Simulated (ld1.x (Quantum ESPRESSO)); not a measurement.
# Pseudopotential generation for tungsten: RRKJ, PBE

Aim: build the potential from the settings below, then test how well it stands in for the atom: other configurations, scattering, ghost states and the plane-wave cutoff that it needs.

The numbers are computed with ld1.x (Quantum ESPRESSO) 7.5 (PBE, scalar-relativistic, spin-unpolarised reference atom).

**1. Starting point**

Typed settings, in words:

| Property | Result |
| --- | --- |
| element | tungsten (W, Z = 74) |
| type | norm-conserving RRKJ (Kleinman–Bylander form) |
| frozen core | [Kr] 4d10 4f14 |
| valence charge | 14 |
| reference configuration | 5s2 5p6 5d4 6s2 6p0 |
| partial waves | 5p (bound): rc 1.75 bohr; 5d (bound): rc 2.25 bohr; 5s (bound): rc 1.20 bohr |
| occupied shells without a wave | 6s |
| local potential | the s channel |
| core correction | Bessel-smoothed model core, default radius (core density twice the valence density) |

The nodes and maxima of the atom's own shells, from an earlier all-electron run, set the scale for the radii.

All-electron outer shells of the reference configuration (PBE, scalar-relativistic, ld1.x):

| shell | level (eV) | outermost node (bohr) | outermost maximum (bohr) |
| --- | --- | --- | --- |
| 4d | -238.43 | 0.22 | 0.45 |
| 5s | -79.07 | 0.53 | 0.96 |
| 5p | -43.20 | 0.57 | 1.09 |
| 4f | -33.21 | – | 0.43 |
| 6s | -5.71 | 1.28 | 2.67 |
| 5d | -4.48 | 0.63 | 1.49 |
| 6p | -1.36 | 1.54 | 3.75 |

**2. Generating the potential**

File W.in:

```
 &input
   title='W', zed=74., rel=1, dft='PBE', iswitch=3,
   config='[Xe] 4f14 5d4 6s2 6p0',
   nld=3, rlderiv=2.45, eminld=-8.0, emaxld=5.0, deld=0.04
 /
 &inputp
   pseudotype=2, tm=.false., rho0=0.01, lloc=0,
   nlcc=.true., new_core_ps=.true.,
   file_pseudopw='W.UPF', file_wfcaegen='ae.wfc', file_wfcncgen='nc.wfc', file_beta='beta', file_chi='chi'
 /
3
5P  2  1   6.00   0.00  1.75  1.75  0.0
5D  3  2   4.00   0.00  2.25  2.25  0.0
5S  1  0   2.00   0.00  1.20  1.20  0.0
 &test
   configts(1)='5s2 5p6 5d4 6s2 6p0'
 /
```

The run is started by

```
ld1.x < W.in > W.out
```

What the program wrote to W.out (without the banner and most projector matrices):

```text
     Program LD1 v.7.5
     --------------------------- All-electron run ----------------------------

     W
     scalar relativistic calculation

     atomic number is 74.00
     dft =PBE   lsd =0 sic =0 latt =0  beta=0.20 tr2=1.0E-14
     Exchange-correlation= PBE
                           (   1   4   3   4   0   0   0)
     mesh =1273 r(mesh) =  99.08072 a.u. xmin = -7.00 dx = 0.01250
     1 Ry =  13.60569312 eV, c = 137.03599908

     n l     nl                  e(Ry)          e(Ha)          e(eV)
     1 0     1S 1( 2.00)     -5108.0325     -2554.0163    -69498.3227
     2 0     2S 1( 2.00)      -881.6250      -440.8125    -11995.1197
     2 1     2P 1( 6.00)      -770.9375      -385.4687    -10489.1389
     3 0     3S 1( 2.00)      -203.0444      -101.5222     -2762.5605
     3 1     3P 1( 6.00)      -170.2715       -85.1358     -2316.6624
     4 0     4S 1( 2.00)       -41.8880       -20.9440      -569.9155
     4 1     4P 1( 6.00)       -31.1402       -15.5701      -423.6836
     3 2     3D 1(10.00)      -132.6048       -66.3024     -1804.1802
     5 0     5S 1( 2.00)        -5.8117        -2.9059       -79.0726
     5 1     5P 1( 6.00)        -3.1753        -1.5876       -43.2016
     4 2     4D 1(10.00)       -17.5243        -8.7621      -238.4301
     4 3     4F 1(14.00)        -2.4407        -1.2203       -33.2069
     5 2     5D 1( 4.00)        -0.3293        -0.1646        -4.4800
     6 0     6S 1( 2.00)        -0.4199        -0.2099        -5.7127
     6 1     6P 1( 0.00)        -0.1001        -0.0500        -1.3613

     final scf error:  6.9E-15 reached in  30 iterations

     Etot =  -32285.036163 Ry,  -16142.518081 Ha, -439260.294494 eV

     Ekin =   35580.599384 Ry,   17790.299692 Ha,  484098.716355 eV
     Encl =  -79832.739882 Ry,  -39916.369941 Ha,-1086179.759998 eV
     Eh   =   12612.479938 Ry,    6306.239969 Ha,  171601.531560 eV
     Exc  =    -645.375604 Ry,    -322.687802 Ha,   -8780.782411 eV

     normalization and overlap integrals

     s(1S/1S) =  1.000000  <r> =   0.0183  <r2> =    0.0005  r(max) =   0.0115
     s(2S/2S) =  1.000000  <r> =   0.0776  <r2> =    0.0071  r(max) =   0.0653
     s(2P/2P) =  1.000000  <r> =   0.0694  <r2> =    0.0059  r(max) =   0.0541
     s(3S/3S) =  1.000000  <r> =   0.2010  <r2> =    0.0462  r(max) =   0.1842
     s(3P/3P) =  1.000000  <r> =   0.2013  <r2> =    0.0470  r(max) =   0.1842
     s(4S/4S) =  1.000000  <r> =   0.4495  <r2> =    0.2281  r(max) =   0.4204
     s(4P/4P) =  1.000000  <r> =   0.4780  <r2> =    0.2599  r(max) =   0.4419
     s(3D/3D) =  1.000000  <r> =   0.1824  <r2> =    0.0390  r(max) =   0.1490
     s(5S/5S) =  1.000000  <r> =   1.0670  <r2> =    1.2795  r(max) =   0.9593
     s(5P/5P) =  1.000000  <r> =   1.2493  <r2> =    1.7716  r(max) =   1.0870
     s(4D/4D) =  1.000000  <r> =   0.5113  <r2> =    0.3030  r(max) =   0.4531
     s(4F/4F) =  1.000000  <r> =   0.6078  <r2> =    0.4644  r(max) =   0.4310
     s(5D/5D) =  1.000000  <r> =   2.0741  <r2> =    5.2814  r(max) =   1.4858
     s(6S/6S) =  1.000000  <r> =   3.1762  <r2> =   11.5366  r(max) =   2.6736
     s(6P/6P) =  1.000000  <r> =   4.8422  <r2> =   27.6044  r(max) =   3.7469

     ------------------------ End of All-electron run ------------------------

     --------------------- Generating NC pseudopotential ---------------------

      Generating local pot.: lloc=0, matching radius rcloc =   1.2000

      Computing core charge for nlcc:

       r > 0.86 : true rho core
      Core charge pseudized with two Bessel functions
      Integrated core pseudo-charge :  30.04

      Wfc   5P  rcut= 1.770  Estimated cut-off energy=       58.34 Ry
      This function has    0 nodes for 0 < r <    1.770

      Wfc   5D  rcut= 2.273  Estimated cut-off energy=       45.26 Ry
      This function has    0 nodes for 0 < r <    2.273

     ------------------- End of pseudopotential generation -------------------

     [... the all-electron block is printed once more ...]


     Computing logarithmic derivative in   2.46503
     Computing logarithmic derivative in   2.46503
     Computing the partial wave expansion
       no projector for channel:   0
     R is outside the sphere for l=    1 j= 0.00
     R is outside the sphere for l=    2 j= 0.00

     ---------------------- Testing the pseudopotential ----------------------

     W
     scalar relativistic calculation

     atomic number is 74.00   valence charge is 14.00
     dft =PBE   lsd =0 sic =0 latt =0  beta=0.20 tr2=1.0E-14
     mesh =1273 r(mesh) =  99.08072 xmin = -7.00 dx = 0.01250

     n l     nl             e AE (Ry)        e PS (Ry)    De AE-PS (Ry)
     1 0     5S   1( 2.00)       -5.81173       -5.81181        0.00007
     2 1     5P   1( 6.00)       -3.17526       -3.17526        0.00000
     3 2     5D   1( 4.00)       -0.32927       -0.32928        0.00000
     2 0     6S   1( 2.00)       -0.41988       -0.42860        0.00872  !
     3 1     6P   1( 0.00)       -0.10005       -0.10195        0.00190

     eps = 1.4E-15  iter = 19

     Etot =  -32285.036163 Ry,  -16142.518081 Ha, -439260.294494 eV
     Etotps =  -241.160161 Ry,    -120.580081 Ha,   -3281.151150 eV

     Ekin =      41.002055 Ry,      20.501027 Ha,     557.861372 eV
     Encl =    -267.257389 Ry,    -133.628694 Ha,   -3636.222013 eV
     Ehrt =     107.341962 Ry,      53.670981 Ha,    1460.461799 eV
     Ecxc =    -124.636867 Ry,     -62.318434 Ha,   -1695.770967 eV
     (Ecc =    -103.797425 Ry,     -51.898712 Ha,   -1412.235905 eV)
     Epseu=       2.390077 Ry,       1.195039 Ha,      32.518660 eV

     ---------------------- End of pseudopotential test ----------------------
```

Run time: 3 s. Hardware: 1 thread of AMD EPYC 9R45, shared host. (Generation and the later configuration tests together.)

All-electron and pseudo partial waves u(r) = r·R(r), from the program's wave files:

| r (bohr) | 5s AE | 5s PS | 5p AE | 5p PS |
| --- | --- | --- | --- | --- |
| 0.113 | 0.2733 | 0.0601 | 0.2703 | 0.0241 |
| 0.225 | 0.0111 | 0.1323 | 0.0292 | 0.0937 |
| 0.338 | -0.6092 | 0.2326 | -0.5028 | 0.2039 |
| 0.450 | -0.4009 | 0.3743 | -0.4343 | 0.3429 |
| 0.563 | 0.1665 | 0.5678 | -0.0333 | 0.4999 |
| 0.675 | 0.6742 | 0.7934 | 0.3949 | 0.6564 |
| 0.788 | 0.9968 | 1.0027 | 0.7265 | 0.7985 |
| 0.900 | 1.1358 | 1.1277 | 0.9299 | 0.9090 |
| 1.013 | 1.1433 | 1.1416 | 1.0254 | 0.9787 |
| 1.125 | 1.0697 | 1.0697 | 1.0392 | 1.0015 |
| 1.238 | 0.9532 | 0.9532 | 0.9987 | 0.9795 |
| 1.350 | 0.8227 | 0.8227 | 0.9265 | 0.9212 |
| 1.463 | 0.6922 | 0.6922 | 0.8371 | 0.8378 |
| 1.575 | 0.5730 | 0.5730 | 0.7430 | 0.7441 |
| 1.688 | 0.4671 | 0.4671 | 0.6495 | 0.6497 |
| 1.800 | 0.3775 | 0.3775 | 0.5624 | 0.5624 |
| 1.913 | 0.3020 | 0.3020 | 0.4822 | 0.4822 |
| 2.025 | 0.2405 | 0.2405 | 0.4113 | 0.4113 |
| 2.138 | 0.1901 | 0.1901 | 0.3485 | 0.3485 |
| 2.250 | 0.1500 | 0.1500 | 0.2944 | 0.2944 |
| 2.363 | 0.1176 | 0.1176 | 0.2475 | 0.2475 |
| 2.475 | 0.0922 | 0.0922 | 0.2078 | 0.2078 |
| 2.588 | 0.0719 | 0.0719 | 0.1737 | 0.1737 |
| 2.700 | 0.0561 | 0.0561 | 0.1452 | 0.1452 |
| 2.813 | 0.0435 | 0.0435 | 0.1209 | 0.1209 |
| 2.925 | 0.0338 | 0.0338 | 0.1007 | 0.1007 |

**3. Testing the new file in other configurations**

File W.test.in:

```
 &input
   title='W', zed=74., rel=1, dft='PBE', iswitch=2,
   config='[Xe] 4f14 5d4 6s2 6p0'
 /
 &test
   file_pseudo='W.UPF', nconf=8,
   configts(1)='5s2 5p6 5d4 6s2 6p0',
   configts(2)='5s2 5p6 5d4 6s1 6p0',
   configts(3)='5s2 5p6 5d4 6s0 6p0',
   configts(4)='5s2 5p6 5d3 6s0 6p0',
   configts(5)='5s2 5p6 5d4 6s1 6p1',
   configts(6)='5s2 5p6 5d5 6s1 6p0',
   configts(7)='5s2 5p6 5d4.5 6s1.5 6p0',
   configts(8)='5s2 5p6 5d4 6s0 6p2'
 /
```

The run is started by

```
ld1.x < W.test.in > W.test.out
```

W.test.out, the pseudopotential blocks:

```text
     ---------------------- Testing the pseudopotential ----------------------

     W
     scalar relativistic calculation

     atomic number is 74.00   valence charge is 14.00
     dft =PBE   lsd =0 sic =0 latt =0  beta=0.20 tr2=1.0E-14
     mesh =1273 r(mesh) =  99.08072 xmin = -7.00 dx = 0.01250

     n l     nl             e AE (Ry)        e PS (Ry)    De AE-PS (Ry)
     1 0     5S   1( 2.00)       -5.81173       -5.81181        0.00007
     2 1     5P   1( 6.00)       -3.17526       -3.17526        0.00000
     3 2     5D   1( 4.00)       -0.32927       -0.32928        0.00000
     2 0     6S   1( 2.00)       -0.41988       -0.42860        0.00872  !
     3 1     6P   1( 0.00)       -0.10005       -0.10195        0.00190

     eps = 9.9E-15  iter = 15

     Etot =  -32285.036163 Ry,  -16142.518081 Ha, -439260.294494 eV
     Etotps =  -241.160161 Ry,    -120.580081 Ha,   -3281.151145 eV

     Ekin =      41.002054 Ry,      20.501027 Ha,     557.861370 eV
     Encl =    -267.257387 Ry,    -133.628693 Ha,   -3636.221990 eV
     Ehrt =     107.341961 Ry,      53.670981 Ha,    1460.461783 eV
     Ecxc =    -124.636867 Ry,     -62.318434 Ha,   -1695.770966 eV
     (Ecc =    -103.797425 Ry,     -51.898712 Ha,   -1412.235905 eV)
     Epseu=       2.390077 Ry,       1.195039 Ha,      32.518659 eV

     ---------------------- End of pseudopotential test ----------------------

     ---------------------- Testing the pseudopotential ----------------------

     W
     [...]
     n l     nl             e AE (Ry)        e PS (Ry)    De AE-PS (Ry)
     1 0     5S   1( 2.00)       -6.36222       -6.37895        0.01672  !
     2 1     5P   1( 6.00)       -3.72754       -3.74299        0.01545  !
     3 2     5D   1( 4.00)       -0.86192       -0.87669        0.01477  !
     2 0     6S   1( 1.00)       -0.89530       -0.92458        0.02929  !
     3 1     6P   1( 0.00)       -0.50053       -0.52306        0.02253  !

     eps = 9.9E-15  iter = 12

     Etot =  -32284.383265 Ry,  -16142.191633 Ha, -439251.411371 eV
     Etotps =  -240.488543 Ry,    -120.244271 Ha,   -3272.013313 eV
     dEtot_ae =       0.652898 Ry
     dEtot_ps =       0.671618 Ry,   Delta E=      -0.018721 Ry

     [...]
     ---------------------- End of pseudopotential test ----------------------

     ---------------------- Testing the pseudopotential ----------------------

     W
     [...]
     n l     nl             e AE (Ry)        e PS (Ry)    De AE-PS (Ry)
     1 0     5S   1( 2.00)       -6.99354       -7.02778        0.03424  !
     2 1     5P   1( 6.00)       -4.35840       -4.39011        0.03171  !
     3 2     5D   1( 4.00)       -1.46122       -1.49231        0.03109  !
     2 0     6S   1( 0.00)       -1.41739       -1.47136        0.05396  !
     3 1     6P   1( 0.00)       -0.95514       -1.00463        0.04949  !

     eps = 9.4E-15  iter = 11

     Etot =  -32283.230847 Ry,  -16141.615423 Ha, -439235.731921 eV
     Etotps =  -239.294171 Ry,    -119.647086 Ha,   -3255.763059 eV
     dEtot_ae =       1.805316 Ry
     dEtot_ps =       1.865990 Ry,   Delta E=      -0.060674 Ry

     [...]
     ---------------------- End of pseudopotential test ----------------------

     ---------------------- Testing the pseudopotential ----------------------

     W
     [...]
     n l     nl             e AE (Ry)        e PS (Ry)    De AE-PS (Ry)
     1 0     5S   1( 2.00)       -7.93503       -7.97321        0.03819  !
     2 1     5P   1( 6.00)       -5.27905       -5.31492        0.03587  !
     3 2     5D   1( 3.00)       -2.28639       -2.32196        0.03557  !
     2 0     6S   1( 0.00)       -2.08186       -2.15064        0.06878  !
     3 1     6P   1( 0.00)       -1.53018       -1.59746        0.06729  !

     eps = 7.8E-16  iter = 10

     Etot =  -32281.365306 Ry,  -16140.682653 Ha, -439210.349951 eV
     Etotps =  -237.394801 Ry,    -118.697401 Ha,   -3229.920813 eV
     dEtot_ae =       3.670856 Ry
     dEtot_ps =       3.765360 Ry,   Delta E=      -0.094504 Ry

     [...]
     ---------------------- End of pseudopotential test ----------------------

     ---------------------- Testing the pseudopotential ----------------------

     W
     [...]
     n l     nl             e AE (Ry)        e PS (Ry)    De AE-PS (Ry)
     1 0     5S   1( 2.00)       -5.92984       -5.92992        0.00008
     2 1     5P   1( 6.00)       -3.29368       -3.29325       -0.00043
     3 2     5D   1( 4.00)       -0.43350       -0.43314       -0.00036
     2 0     6S   1( 1.00)       -0.49664       -0.50630        0.00966  !
     3 1     6P   1( 1.00)       -0.15553       -0.15503       -0.00050

     eps = 9.8E-15  iter = 18

     Etot =  -32284.705784 Ry,  -16142.352892 Ha, -439255.799470 eV
     Etotps =  -240.821037 Ry,    -120.410518 Ha,   -3276.537122 eV
     dEtot_ae =       0.330378 Ry
     dEtot_ps =       0.339124 Ry,   Delta E=      -0.008746 Ry

     [...]
     ---------------------- End of pseudopotential test ----------------------

     ---------------------- Testing the pseudopotential ----------------------

     W
     [...]
     n l     nl             e AE (Ry)        e PS (Ry)    De AE-PS (Ry)
     1 0     5S   1( 2.00)       -5.66960       -5.67690        0.00730  !
     2 1     5P   1( 6.00)       -3.04333       -3.04964        0.00631  !
     3 2     5D   1( 5.00)       -0.24382       -0.24855        0.00473
     2 0     6S   1( 1.00)       -0.37816       -0.39096        0.01280  !
     3 1     6P   1( 0.00)       -0.08390       -0.08829        0.00439

     eps = 7.7E-16  iter = 13

     Etot =  -32284.923063 Ry,  -16142.461532 Ha, -439258.755698 eV
     Etotps =  -241.038397 Ry,    -120.519198 Ha,   -3279.494455 eV
     dEtot_ae =       0.113099 Ry
     dEtot_ps =       0.121764 Ry,   Delta E=      -0.008665 Ry

     [...]
     ---------------------- End of pseudopotential test ----------------------

     ---------------------- Testing the pseudopotential ----------------------

     W
     [...]
     n l     nl             e AE (Ry)        e PS (Ry)    De AE-PS (Ry)
     1 0     5S   1( 2.00)       -5.73699       -5.74082        0.00383
     2 1     5P   1( 6.00)       -3.10594       -3.10921        0.00327
     3 2     5D   1( 4.50)       -0.28400       -0.28644        0.00244
     2 0     6S   1( 1.50)       -0.39787       -0.40864        0.01078  !
     3 1     6P   1( 0.00)       -0.09129       -0.09451        0.00322

     eps = 1.2E-15  iter = 15

     Etot =  -32284.985079 Ry,  -16142.492540 Ha, -439259.599470 eV
     Etotps =  -241.104665 Ry,    -120.552333 Ha,   -3280.396087 eV
     dEtot_ae =       0.051083 Ry
     dEtot_ps =       0.055496 Ry,   Delta E=      -0.004412 Ry

     [...]
     ---------------------- End of pseudopotential test ----------------------

     ---------------------- Testing the pseudopotential ----------------------

     W
     [...]
     n l     nl             e AE (Ry)        e PS (Ry)    De AE-PS (Ry)
     1 0     5S   1( 2.00)       -6.03685       -6.03641       -0.00044
     2 1     5P   1( 6.00)       -3.40047       -3.39911       -0.00136
     3 2     5D   1( 4.00)       -0.52503       -0.52398       -0.00105
     2 0     6S   1( 0.00)       -0.56044       -0.57083        0.01039  !
     3 1     6P   1( 2.00)       -0.20156       -0.19867       -0.00289

     eps = 4.8E-15  iter = 14

     Etot =  -32284.355605 Ry,  -16142.177802 Ha, -439251.035032 eV
     Etotps =  -240.459045 Ry,    -120.229523 Ha,   -3271.611980 eV
     dEtot_ae =       0.680558 Ry
     dEtot_ps =       0.701116 Ry,   Delta E=      -0.020558 Ry

     [...]
     ---------------------- End of pseudopotential test ----------------------
```

Excitation and ionisation energies from 5s2 5p6 5d4 6s2 6p0, with the error of the potential.

```csv
valence configuration,charge,ΔE all-electron (eV),error AE − PS (meV)
5s2 5p6 5d4 6s1 6p0,+1,8.883,-255
5s2 5p6 5d4 6s0 6p0,+2,24.563,-826
5s2 5p6 5d3 6s0 6p0,+3,49.945,-1286
5s2 5p6 5d4 6s1 6p1,0,4.495,-119
5s2 5p6 5d5 6s1 6p0,0,1.539,-118
5s2 5p6 5d4.5 6s1.5 6p0,0,0.695,-60
5s2 5p6 5d4 6s0 6p2,0,9.259,-280
```

**4. Logarithmic derivatives**

Taken from the files of the generation run. The phase is arctan(r·u′/u) with u = r·R, unwrapped, with energies in Ry. A pole is an energy at which the radial function vanishes at the test radius. The pseudo phase is shifted by a multiple of π to meet the all-electron one at the reference energy. Levels narrower than the energy grid can be missing from the poles. The last column is the largest difference on the grid between −1 and +1 Ry.

```tsv
channel	radius (bohr)	reference (Ry)	poles AE	poles PS	window around the reference with phases within 0.05 rad (Ry)	largest difference near zero (rad)
s	2.46	-5.81	-5.77, 3.04	-5.77, 2.86	below -0.4	0.071
p	2.46	-3.18	-3.02, 4.97	-3.02, 4.74	below 0.7	0.070
d	2.46	-0.33	0.50	0.51	below 3.3	0.001
```

Phases (rad) along the scan:

| E (Ry) | s AE | s PS | p AE | p PS |
| --- | --- | --- | --- | --- |
| -8.00 | 1.410 | 1.410 | 1.416 | 1.416 |
| -7.52 | 1.402 | 1.402 | 1.410 | 1.410 |
| -7.04 | 1.392 | 1.392 | 1.403 | 1.403 |
| -6.56 | 1.377 | 1.377 | 1.395 | 1.395 |
| -6.08 | 1.324 | 1.324 | 1.386 | 1.386 |
| -5.60 | -1.701 | -1.701 | 1.374 | 1.374 |
| -5.12 | -1.751 | -1.751 | 1.359 | 1.359 |
| -4.64 | -1.772 | -1.773 | 1.338 | 1.338 |
| -4.16 | -1.792 | -1.792 | 1.301 | 1.300 |
| -3.68 | -1.813 | -1.813 | 1.194 | 1.194 |
| -3.20 | -1.839 | -1.840 | -1.223 | -1.223 |
| -2.72 | -1.874 | -1.875 | -1.698 | -1.699 |
| -2.24 | -1.922 | -1.923 | -1.770 | -1.771 |
| -1.76 | -1.994 | -1.997 | -1.818 | -1.819 |
| -1.28 | -2.117 | -2.124 | -1.867 | -1.869 |
| -0.80 | -2.366 | -2.385 | -1.929 | -1.933 |
| -0.32 | -2.949 | -3.008 | -2.022 | -2.028 |
| 0.16 | -3.801 | -3.861 | -2.182 | -2.197 |
| 0.64 | -4.256 | -4.288 | -2.512 | -2.555 |
| 1.12 | -4.455 | -4.475 | -3.211 | -3.302 |
| 1.60 | -4.561 | -4.577 | -3.934 | -3.998 |
| 2.08 | -4.628 | -4.641 | -4.282 | -4.318 |
| 2.56 | -4.675 | -4.688 | -4.449 | -4.472 |
| 3.04 | -4.712 | -4.726 | -4.543 | -4.561 |
| 3.52 | -4.744 | -4.758 | -4.604 | -4.619 |
| 4.00 | -4.773 | -4.790 | -4.648 | -4.662 |
| 4.48 | -4.801 | -4.822 | -4.683 | -4.696 |
| 4.96 | -4.832 | -4.859 | -4.712 | -4.726 |

**5. Plane-wave convergence, by spherical Bessel functions**

This step uses the generator's waves and projectors in a separate script. Basis: spherical Bessel functions vanishing at 20 bohr, q² up to the cutoff; potential fixed at the reference.

All-electron valence levels (Ry): 5p -3.1753, 6p -0.1001, 5d -0.3293, 5s -5.8117, 6s -0.4199. The lowest levels of each channel (Ry) by cutoff; the last column sums, over occupied levels, occupation times the distance from the level at 400 Ry. A positive value at high cutoff is not a bound level.

| cutoff (Ry) | p #1 | p #2 | d #1 | s #1 | s #2 | f #1 | Σ f·Δε (mRy) |
| --- | --- | --- | --- | --- | --- | --- | --- |
| 8 | -2.5706 | -0.0629 | -0.0816 | -4.6918 | -0.3158 | 0.1094 | 7084.4 |
| 21 | -3.1620 | -0.0999 | -0.3221 | -5.3447 | -0.3674 | 0.1094 | 1165.0 |
| 45 | -3.1750 | -0.1017 | -0.3293 | -5.7563 | -0.4232 | 0.1094 | 123.3 |
| 70 | -3.1752 | -0.1019 | -0.3293 | -5.7805 | -0.4250 | 0.1094 | 70.2 |
| 100 | -3.1753 | -0.1019 | -0.3293 | -5.8080 | -0.4281 | 0.1094 | 8.6 |
| 120 | -3.1753 | -0.1019 | -0.3293 | -5.8095 | -0.4284 | 0.1094 | 5.1 |
| 180 | -3.1753 | -0.1019 | -0.3293 | -5.8115 | -0.4285 | 0.1094 | 0.6 |
| 230 | -3.1753 | -0.1019 | -0.3293 | -5.8117 | -0.4286 | 0.1094 | 0.2 |
| 400 | -3.1753 | -0.1019 | -0.3293 | -5.8118 | -0.4286 | 0.1094 | 0.0 |

The sum stays within 10 mRy from 100 Ry and within 1 mRy from 180 Ry. The sum leaves out empty levels, which can need more. Ghost test: no level below the all-electron spectrum of its channel (p, d, s, f tested).

**6. Results**

```
                                                quantity                               value
               cutoffs for 10 and 1 mRy, occupied levels                   100 Ry and 180 Ry
                                            bound ghosts                          none found
                       largest miss of a reference level                        119 meV (6s)
                            largest test error (AE − PS)  -1286 meV, for 5s2 5p6 5d3 6s0 6p0
largest phase difference near zero energy, channels read                           0.071 rad
```

Already in the reference configuration the 6s level is off by 119 meV; it has no partial wave or projector of its own. By total energies transferability is poor: the largest error is 1286 meV on 49.9 eV, for 5s2 5p6 5d3 6s0 6p0. That test lies far up in energy; among those under 40 eV, nearer to bonding, the largest error is 826 meV. It counts as hard, with 100 Ry needed at the looser tolerance. The slowest occupied level is 5s: taken alone it needs 160 Ry to come within 1 mRy, against 100 Ry for 6s. It is free of bound ghosts as far as tested. Near zero energy the largest phase difference among the channels read is 0.07 rad, in the s channel. All of this concerns the isolated atom, not yet a solid.
